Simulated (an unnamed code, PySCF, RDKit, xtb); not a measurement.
**Isomers of ScN2H5O, a sample narrowed down**

A sample of isomers of ScN2H5O is drawn. Aim: find which of them has the lowest free energy at 298.15 K, then its properties. The sample is small against all isomers, and the most stable one of this formula need not be in it. One structure proposed beforehand is put among the starts (marked given), to see whether the search confirms or beats it.

The funnel: GFN2-xTB relaxations, single points with a density functional, relaxations at PBE0-D4/def2-SVP, harmonic vibrations, and a last energy at a higher level. All values are calculated.

1 further run of the same task is left out (it didn't finish).

## 1. Drawing up candidates

Isomers were drawn by moving bonds and hydrogen atoms under normal valences; this is a sample, not all of them. O–O, O–halogen and N–halogen bonds and N–N–N chains are not drawn. That gives 1 candidate.

```csv
label,SMILES,spin
c739,[NH2][Sc]([NH2])[OH],singlet
```

Candidates are built by distance geometry, with a force field where one applies, in up to four conformers (letters a to d). 6 more come from a given structure, shaken or with two atoms exchanged.

## 2. Search with GFN2-xTB

All 10 starts are relaxed the same way. One of them, c599 (given structure with two atoms exchanged), in full:

start.xyz

```xyz
9
c599
N     -0.153850    -0.004000     0.164230
N      1.192250    -1.504190     0.200260
O     -1.414690     0.025090     1.476740
Sc    -0.218010     1.473830    -1.205310
H      0.391730     1.645350    -2.004520
H     -0.897930     2.235770    -1.237090
H      1.232750    -2.252000     0.895290
H      1.965970    -1.705230    -0.432790
H     -2.098220     0.085380     2.143180
```

On the command line:

```sh
$ xtb start.xyz --gfn 2 --opt
```

The log of the run (excerpt; [...] marks lines left out):

```text
* xtb version 6.7.1
[...]
          :  # basis functions                  27          :
[...]
          :  # electrons                        24          :
[...]
          :  Hamiltonian                  GFN2-xTB          :
[...]
          :  net charge                          0          :
          :  unpaired electrons                  0          :
[...]
   *** convergence criteria satisfied after 103 iterations ***
[...]
   *** GEOMETRY OPTIMIZATION CONVERGED AFTER 34 ITERATIONS ***
[...]
   *** convergence criteria satisfied after 3 iterations ***
[...]
         ::                     SUMMARY                     ::
         :::::::::::::::::::::::::::::::::::::::::::::::::::::
         :: total energy             -13.502533438768 Eh    ::
         :: gradient norm              0.000614396427 Eh/a0 ::
         :: HOMO-LUMO gap              1.471119146243 eV    ::
         ::.................................................::
         :: SCC energy               -13.582691040781 Eh    ::
         :: -> isotropic ES            0.075389063793 Eh    ::
         :: -> anisotropic ES         -0.002220912622 Eh    ::
         :: -> anisotropic XC         -0.010388075978 Eh    ::
         :: -> dispersion             -0.004840259254 Eh    ::
         :: repulsion energy           0.080157602013 Eh    ::
         :: add. restraining           0.000000000000 Eh    ::
         :: total charge              -0.000000000000 e     ::
         :::::::::::::::::::::::::::::::::::::::::::::::::::::
[...]
        12        2.0000           -0.3363577              -9.1528 (HOMO)
        13                         -0.2822951              -7.6816 (LUMO)
[...]
          | TOTAL ENERGY              -13.502533438768 Eh   |
          | GRADIENT NORM               0.000614396427 Eh/α |
          | HOMO-LUMO GAP               1.471119146243 eV   |
           -------------------------------------------------
[...]
```

## 3. Distinct minima at GFN2-xTB

10 of the 10 relaxations converged; 7 ended on a minimum already found. 3 distinct structures remain:

```csv
label,start,SMILES after,spin,energy (kcal/mol)
c599,altered,[NH2][N][ScH2][OH] ‡,singlet,0.0
c739d,drawn,[NH2][Sc]([NH2])[OH],singlet,21.3
c478,altered,[NH2][Sc]([NH2])[OH],triplet,88.4
```

‡ marks the bonded skeleton alone, with all bonds drawn single: no Lewis structure was assigned that passes a check against the bond lengths.

GFN2-xTB has no spin polarisation, so it can't rank spin states and is rough for open shells.

## 4. Screening with a density functional

A choice of the minima (the low ones first, few conformers of a pattern, up to a cap) and the lowest that fell apart get a single point at r2SCAN-D4/def2-SVP on the tight-binding geometry, and one at HF/STO-3G for comparison. The lowest singlets are also tried as triplets at the same geometry (label ending in t). The first, c739d:

input.yaml

```yaml
crystal:
  periodic: [false, false, false]
  atoms:
    - {symbol: N, position_ang: [2.602071, 1.825408, 2.736491]}
    - {symbol: N, position_ang: [0.305920, -0.909035, 3.106743]}
    - {symbol: O, position_ang: [-0.016733, 1.408231, 0.816983]}
    - {symbol: Sc, position_ang: [0.961212, 0.776416, 2.215791]}
    - {symbol: H, position_ang: [2.935683, 2.675407, 2.277525]}
    - {symbol: H, position_ang: [3.274595, 1.661659, 3.484710]}
    - {symbol: H, position_ang: [0.693925, -1.428974, 3.893309]}
    - {symbol: H, position_ang: [-0.526726, -1.437741, 2.839103]}
    - {symbol: H, position_ang: [-0.523662, 1.739746, 0.076660]}
basis:
  gaussian: {orbitals: def2-SVP}
hamiltonian: {xc: {name: r2SCAN}, dispersion: d4}
scf: {lower_state_search: off}
output: {orbitals: {seedname: orbitals}}
```

On the command line:

```sh
$ dft run input.yaml --threads 2 --pin off --max-ram 5220MiB --events-out events.jsonl --progress --plain --runs-dir runs
```

The log of the run (excerpt; [...] marks lines left out):

```text
Warning: RAYON_NUM_THREADS=2 ignored (pool sized by the plan → 2); use --threads N
Functional definition: r2SCAN
  name "r2SCAN"
[...]
1159 factors; their error is unknown
[...]
mean field -25801.92527679 eV, -948.2032647489 hartree, gradient 4.0e-6 eV, S^2 0.000000; 0 other end points of the search recorded, 0 dependent functions left out
reference -25801.92530611 eV, -948.2032658264 hartree; 24, 24 occupied and 74, 74 virtual orbitals, 1159 factors
Total energy: -25801.96005107 eV, -948.2045426800 hartree
Checks for a lower state left out: stability, starts, cluster_reference, orbital_swaps, neighbouring_geometries, increment
```

Wall time 2.2 s (2 threads of Arm Neoverse V2, shared host).

Relative energies in kcal/mol, each column from its lowest structure that stays in one piece:

```csv
label,SMILES,spin,GFN2-xTB,HF/STO-3G,r2SCAN-D4/def2-SVP
c739d,[NH2][Sc]([NH2])[OH],singlet,21.3,0.0,0.0
c478,[NH2][Sc]([NH2])[OH],triplet,88.4,101.5,75.2
c599,[NH2][N][ScH2][OH] ‡,singlet,0.0,148.6,131.1
c599t,[NH2][N][ScH2][OH] ‡,triplet,–,–,196.0
```

‡ marks the bonded skeleton alone, with all bonds drawn single: no Lewis structure was assigned that passes a check against the bond lengths.

## 5. Third filter: density-functional geometries

3 candidates are relaxed at PBE0-D4/def2-SVP (chosen among the lowest in one piece, with other spins of them). The first, c739d:

input.yaml: that of step 4 with these lines changed.

```diff
@@ -1 +1,3 @@
+basis:
+  gaussian: {orbitals: def2-SVP}
 crystal:
@@ -12,6 +14,4 @@
     - {symbol: H, position_ang: [-0.523662, 1.739746, 0.076660]}
-basis:
-  gaussian: {orbitals: def2-SVP}
-hamiltonian: {xc: {name: r2SCAN}, dispersion: d4}
+relax: {f_tol: 0.003}
 scf: {lower_state_search: off}
-output: {orbitals: {seedname: orbitals}}
+hamiltonian: {xc: pbe0, dispersion: d4}
```

On the command line:

```sh
$ dft run input.yaml --threads 2 --pin off --max-ram 5220MiB --events-out events.jsonl --progress --plain --runs-dir runs
```

The log of the run (excerpt; [...] marks lines left out):

```text
Warning: RAYON_NUM_THREADS=2 ignored (pool sized by the plan → 2); use --threads N
[...]
Functional definition: PBE0
  name "PBE0"
[...]
1124 factors; integrals over basis functions are off by at most 2.7e-4 eV
[...]
mean field -25794.50725547 eV, -947.9306574935 hartree, gradient 3.3e-6 eV, S^2 0.000000; 0 other end points of the search recorded, 0 dependent functions left out
[...]
Atom 5 at     3.147803     1.460511     3.532636 Å, force    -0.000218     0.000134     0.000083 eV/Å
Atom 6 at     0.865447    -1.257480     3.899522 Å, force    -0.000044     0.000120    -0.000017 eV/Å
Atom 7 at    -0.429781    -1.433016     2.918752 Å, force     0.000051     0.000172    -0.000087 eV/Å
Atom 8 at    -0.590745     1.781499    -0.017918 Å, force     0.000876    -0.000742     0.001482 eV/Å
Dipole moment:    -0.015267     0.011369    -0.022817 e Å
Checks for a lower state left out: stability, starts, cluster_reference, orbital_swaps, neighbouring_geometries, increment
```

Run time: 15 s. Hardware: 2 threads of Arm Neoverse V2, shared host.

Energy change by step (eV): 0.0000, -0.0448, -0.0558, -0.0570, -0.0578, -0.0585, -0.0585, -0.0586.

After the run. Bond lengths: N1–Sc4 1.980 Å, N2–Sc4 1.980 Å, O3–Sc4 1.859 Å, N1–H5 1.018 Å, N1–H6 1.019 Å, N2–H7 1.019 Å, N2–H8 1.018 Å, O3–H9 0.956 Å. Angles: N1–Sc4–N2 118.1°, N1–Sc4–O3 121.0°, N2–Sc4–O3 120.9°, Sc4–N1–H5 127.5°, Sc4–N1–H6 125.8°, Sc4–N2–H7 125.8°, Sc4–N2–H8 127.5°, Sc4–O3–H9 179.8°, H5–N1–H6 106.7°, H7–N2–H8 106.7°.

## 6. The relaxed candidates

```
label     spin  r2SCAN-D4/def2-SVP (kcal/mol)  PBE0-D4/def2-SVP, relaxed (kcal/mol)     time
c739d  singlet                            0.0                                   0.0     15 s
 c478  triplet                           75.2                                  68.4  2.8 min
 c599  singlet                          131.1                                 106.5     50 s
```

c739d: Bond lengths: N1–Sc4 1.980 Å, N2–Sc4 1.980 Å, O3–Sc4 1.859 Å, N1–H5 1.018 Å, N1–H6 1.019 Å, N2–H7 1.019 Å, N2–H8 1.018 Å, O3–H9 0.956 Å. Angles: N1–Sc4–N2 118.1°, N1–Sc4–O3 121.0°, N2–Sc4–O3 120.9°, Sc4–N1–H5 127.5°, Sc4–N1–H6 125.8°, Sc4–N2–H7 125.8°, Sc4–N2–H8 127.5°, Sc4–O3–H9 179.8°, H5–N1–H6 106.7°, H7–N2–H8 106.7°.

c478: Bond lengths: N1–Sc4 2.114 Å, N2–Sc4 2.114 Å, O3–Sc4 1.854 Å, N1–H5 1.023 Å, N1–H6 1.021 Å, N2–H7 1.021 Å, O3–H8 0.956 Å, N2–H9 1.023 Å. Angles: N1–Sc4–N2 72.7°, N1–Sc4–O3 129.5°, N2–Sc4–O3 129.5°, Sc4–N1–H5 122.5°, Sc4–N1–H6 126.3°, Sc4–N2–H7 126.3°, Sc4–N2–H9 122.5°, Sc4–O3–H8 164.7°, H5–N1–H6 106.8°, H7–N2–H9 106.8°.

c599: Bond lengths: N1–N2 1.216 Å, N1–Sc4 2.288 Å, O3–Sc4 1.830 Å, Sc4–H5 1.921 Å, Sc4–H6 1.842 Å, N2–H7 1.041 Å, N2–H8 1.069 Å, O3–H9 0.958 Å. Some angles: N2–N1–Sc4 108.7°, N1–Sc4–O3 107.6°, N1–N2–H7 121.5°, N1–N2–H8 118.2°, N1–Sc4–H5 80.6°, N1–Sc4–H6 113.0°, O3–Sc4–H5 114.4°, O3–Sc4–H6 117.1°, Sc4–O3–H9 162.2°, H7–N2–H8 120.3°.

## 7. Vibrations and thermal terms

The lowest few in one piece go on as finalists. Harmonic vibrations at PBE0-D4/def2-SVP test each finalist and give the zero-point energy and the thermal terms. The first, c739d:

input.yaml

```yaml
basis:
  gaussian:
    orbitals: def2-SVP
crystal:
  periodic: [false, false, false]
  atoms:
    - {symbol: N, position_ang: [2.548333, 1.747188, 2.760094]}
    - {symbol: N, position_ang: [0.375761, -0.840465, 3.109160]}
    - {symbol: O, position_ang: [-0.080584, 1.448936, 0.719070]}
    - {symbol: Sc, position_ang: [0.915662, 0.806369, 2.150921]}
    - {symbol: H, position_ang: [2.954389, 2.597575, 2.375077]}
    - {symbol: H, position_ang: [3.147803, 1.460511, 3.532636]}
    - {symbol: H, position_ang: [0.865447, -1.257480, 3.899522]}
    - {symbol: H, position_ang: [-0.429781, -1.433016, 2.918752]}
    - {symbol: H, position_ang: [-0.590745, 1.781499, -0.017918]}
hamiltonian:
  xc: {name: PBE0}
  dispersion: d4
scf:
  lower_state_search: off
phonons: {}
```

On the command line:

```sh
$ dft run input.yaml --threads 2 --pin off --max-ram 5220MiB --events-out events.jsonl --progress --plain --runs-dir runs
```

The log of the run (excerpt; [...] marks lines left out):

```text
Warning: RAYON_NUM_THREADS=2 ignored (pool sized by the plan → 2); use --threads N
[... 2 set-up lines as earlier in the session ...]
[...]
1125 factors; integrals over basis functions are off by at most 2.0e-4 eV
[...]
mean field -25794.56416743 eV, -947.9327489696 hartree, gradient 3.1e-6 eV, S^2 0.000000; 0 other end points of the search recorded, 0 dependent functions left out
[...]
Atom 7 at    -0.429781    -1.433016     2.918752 Å, force     0.000023     0.000150    -0.000093 eV/Å
Atom 8 at    -0.590745     1.781499    -0.017918 Å, force     0.000865    -0.000735     0.001466 eV/Å
Dipole moment:    -0.015267     0.011370    -0.022818 e Å
Vibrations: 98.31 110.30 134.71 162.91 289.98 312.50 325.02 375.21 444.22 482.19 500.31 616.48 685.03 758.20 1512.20 1518.92 3551.41 3553.00 3640.22 3640.64 4020.14 cm⁻¹, zero-point energy 1.657166 eV
Checks for a lower state left out: stability, starts, cluster_reference, orbital_swaps, neighbouring_geometries, increment
```

It took 86 s on 2 threads of Arm Neoverse V2, shared host.

## 8. Zero-point energy and free-energy terms

At 298.15 K and 1 atm, ideal gas, rigid rotor and harmonic oscillator:

| label | SMILES | spin | point group | lowest mode (cm⁻¹) | zero-point (kcal/mol) | G − E (kcal/mol) |
| --- | --- | --- | --- | --- | --- | --- |
| c739d | [NH2][Sc]([NH2])[OH] | singlet | Cs | 98 | 38.2 | 18.3 |
| c478 | [NH2][Sc]([NH2])[OH] | triplet | Cs | 84 | 37.9 | 17.6 |
| c599 | [NH2][N][ScH2][OH] ‡ | singlet | C1 | 68 | 33.5 | 13.6 |

Chiral structures get −RT ln 2 for their mirror image.

‡ marks the bonded skeleton alone, with all bonds drawn single: no Lewis structure was assigned that passes a check against the bond lengths.

## 9. Energies at the top level

Single points at CCSD(T)/def2-SVP + MP2/def2-TZVPP - MP2/def2-SVP on the refined geometries decide the order.

c739d, CCSD(T)/def2-SVP:

input.yaml

```yaml
crystal:
  periodic: [false, false, false]
  atoms:
    - {symbol: N, position_ang: [2.548333, 1.747188, 2.760094]}
    - {symbol: "N", position_ang: [0.375761, -0.840465, 3.109160]}
    - {symbol: O, position_ang: [-0.080584, 1.448936, 0.719070]}
    - {symbol: Sc, position_ang: [0.915662, 0.806369, 2.150921]}
    - {symbol: H, position_ang: [2.954389, 2.597575, 2.375077]}
    - {symbol: H, position_ang: [3.147803, 1.460511, 3.532636]}
    - {symbol: H, position_ang: [0.865447, -1.257480, 3.899522]}
    - {symbol: H, position_ang: [-0.429781, -1.433016, 2.918752]}
    - {symbol: H, position_ang: [-0.590745, 1.781499, -0.017918]}
basis:
  gaussian:
    orbitals: def2-SVP
correlation:
  method: ccsd_t
  frozen_orbitals: {H: 0, O: 1, Sc: 5, "N": 1}
```

On the command line:

```sh
$ dft run input.yaml --threads 2 --pin off --max-ram 5220MiB --events-out events.jsonl --progress --plain --runs-dir runs
```

The log of the run (excerpt; [...] marks lines left out):

```text
Warning: RAYON_NUM_THREADS=2 ignored (pool sized by the plan → 2); use --threads N
Functional definition: HF
  name "HF"
[...]
1023 factors; integrals over basis functions are off by at most 1.2e-3 eV
[...]
mean field -25750.98213317 eV, -946.3311387516 hartree, gradient 1.5e-6 eV, S^2 0.000000; 0 other end points of the search recorded, 0 dependent functions left out
8 core orbitals not correlated: weight in the atoms' cores, before any rotation towards them, 1.000 or more for the frozen orbitals, at most 0.000 for the correlated occupied ones
reference -25750.98213317 eV, -946.3311387516 hartree; 16, 16 occupied and 74, 74 virtual orbitals, 1023 factors
second order -20.60204752 eV of doubles, -0.00000000 eV of singles
cycle   1  -20.97164604 eV  change   -3.7e-1 eV  update   1.1e-1
[...]
cycle   9  -21.57420895 eV  change   -3.1e-5 eV  update   3.5e-5
perturbative correction -0.56201415 eV, -0.0206536390 hartree
Total energy: -25773.11835627 eV, -947.1446299460 hartree
```

Wall time 7.2 s (2 threads of Arm Neoverse V2, shared host).

## 10. c739d at MP2/def2-TZVPP

input.yaml: that of step 9 with these lines changed.

```diff
@@ -4,3 +4,3 @@
     - {symbol: N, position_ang: [2.548333, 1.747188, 2.760094]}
-    - {symbol: "N", position_ang: [0.375761, -0.840465, 3.109160]}
+    - {symbol: N, position_ang: [0.375761, -0.840465, 3.109160]}
     - {symbol: O, position_ang: [-0.080584, 1.448936, 0.719070]}
@@ -14,5 +14,5 @@
   gaussian:
-    orbitals: def2-SVP
+    orbitals: def2-TZVPP
 correlation:
-  method: ccsd_t
+  method: mp2
   frozen_orbitals: {H: 0, O: 1, Sc: 5, "N": 1}
```

On the command line:

```sh
$ dft run input.yaml --threads 2 --pin off --max-ram 5220MiB --events-out events.jsonl --progress --plain --runs-dir runs
```

The log of the run (excerpt; [...] marks lines left out):

```text
Warning: RAYON_NUM_THREADS=2 ignored (pool sized by the plan → 2); use --threads N
[... 2 set-up lines as earlier in the session ...]
[...]
1401 factors; integrals over basis functions are off by at most 9.4e-4 eV
[...]
mean field -25760.16685634 eV, -946.6686711021 hartree, gradient 2.6e-6 eV, S^2 0.000000; 0 other end points of the search recorded, 0 dependent functions left out
8 core orbitals not correlated: weight in the atoms' cores, before any rotation towards them, 1.000 or more for the frozen orbitals, at most 0.000 for the correlated occupied ones
reference -25760.16685634 eV, -946.6686711021 hartree; 16, 16 occupied and 203, 203 virtual orbitals, 1401 factors
second order -26.81891401 eV of doubles, -0.00000000 eV of singles
Total energy: -25786.98577035 eV, -947.6542480136 hartree
```

It took 3.9 s on 2 threads of Arm Neoverse V2, shared host.

## 11. c478 at CCSD(T)/def2-SVP

input.yaml

```yaml
crystal:
  periodic: [false, false, false]
  atoms:
    - symbol: "N"
      position_ang: [-0.282997, 1.187874, -0.823115]
    - symbol: N
      position_ang: [-0.708329, -0.095362, 1.287512]
    - symbol: O
      position_ang: [1.899748, -1.655598, -0.623657]
    - symbol: Sc
      position_ang: [1.037132, -0.181465, 0.098642]
    - symbol: H
      position_ang: [-0.447893, 2.127466, -0.452895]
    - symbol: H
      position_ang: [-1.091996, 0.952153, -1.399205]
    - symbol: H
      position_ang: [-1.594378, -0.563732, 1.093963]
    - symbol: H
      position_ang: [2.109948, -2.470886, -1.076941]
    - symbol: H
      position_ang: [-0.921235, 0.699550, 1.895686]
basis:
  gaussian: {orbitals: def2-SVP}
magnetization: {spin_polarized: true, initial_magnetization: 2}
correlation: {method: ccsd_t, frozen_orbitals: {H: 0, O: 1, Sc: 5, "N": 1}}
scf: {omitted_lower_state_checks: [cluster_reference]}
```

On the command line:

```sh
$ dft run input.yaml --threads 2 --pin off --max-ram 5220MiB --events-out events.jsonl --progress --plain --runs-dir runs
```

The log of the run (excerpt; [...] marks lines left out):

```text
Warning: RAYON_NUM_THREADS=2 ignored (pool sized by the plan → 2); use --threads N
[... 2 set-up lines as earlier in the session ...]
[...]
1025 factors; integrals over basis functions are off by at most 1.3e-3 eV
[...]
mean field -25748.09576140 eV, -946.2250665454 hartree, gradient 1.5e-6 eV, S^2 2.046356; 8 other end points of the search recorded, 0 dependent functions left out
8 core orbitals not correlated: weight in the atoms' cores, before any rotation towards them, 1.000 or more for the frozen orbitals, at most 0.000 for the correlated occupied ones
reference -25748.09576140 eV, -946.2250665454 hartree; 17, 15 occupied and 73, 75 virtual orbitals, 1025 factors
second order -19.96280844 eV of doubles, -0.00000000 eV of singles
cycle   1  -20.47707610 eV  change   -5.1e-1 eV  update   1.2e-1
[...]
cycle  17  -21.23304773 eV  change   -2.1e-5 eV  update   2.9e-5
perturbative correction -0.60514709 eV, -0.0222387454 hartree
Total energy: -25769.93395622 eV, -947.0276054026 hartree
Checks for a lower state left out: cluster_reference
```

It took 41 s on 2 threads of Arm Neoverse V2, shared host; peak memory 0.92 GiB.

## 12. The ranking

Energies in kcal/mol from c739d; G adds the thermal terms to the CCSD(T)/def2-SVP + MP2/def2-TZVPP - MP2/def2-SVP energy. The columns left of the relaxed level are at the tight-binding geometries.

```csv
label,SMILES,spin,HF/STO-3G,r2SCAN-D4/def2-SVP,PBE0-D4/def2-SVP,HF/def2-SVP,MP2/def2-SVP,CCSD(T)/def2-SVP + MP2/def2-TZVPP - MP2/def2-SVP,G,share at equilibrium,T1
c739d,[NH2][Sc]([NH2])[OH],singlet,0.0,0.0,0.0,0.0,0.0,0.0,0.0,100.0 %,0.015
c478,[NH2][Sc]([NH2])[OH],triplet,101.5,75.2,68.4,66.6,81.3,77.8,77.1,< 0.1 %,0.029
c599,[NH2][N][ScH2][OH] ‡,singlet,148.6,131.1,106.5,102.0,109.3,113.6,108.9,< 0.1 %,0.017
```

‡ marks the bonded skeleton alone, with all bonds drawn single: no Lewis structure was assigned that passes a check against the bond lengths.

Lowest found: c739d, `[NH2][Sc]([NH2])[OH]`, a singlet of point group Cs. Bond lengths: N1–Sc4 1.980 Å, N2–Sc4 1.980 Å, O3–Sc4 1.859 Å, N1–H5 1.018 Å, N1–H6 1.019 Å, N2–H7 1.019 Å, N2–H8 1.018 Å, O3–H9 0.956 Å. Angles: N1–Sc4–N2 118.1°, N1–Sc4–O3 121.0°, N2–Sc4–O3 120.9°, Sc4–N1–H5 127.5°, Sc4–N1–H6 125.8°, Sc4–N2–H7 125.8°, Sc4–N2–H8 127.5°, Sc4–O3–H9 179.8°, H5–N1–H6 106.7°, H7–N2–H8 106.7°.

```xyz
9

N     2.5483    1.7472    2.7601
N     0.3758   -0.8405    3.1092
O    -0.0806    1.4489    0.7191
Sc    0.9157    0.8064    2.1509
H     2.9544    2.5976    2.3751
H     3.1478    1.4605    3.5326
H     0.8654   -1.2575    3.8995
H    -0.4298   -1.4330    2.9188
H    -0.5907    1.7815   -0.0179
```

[end of part 1 of 2]
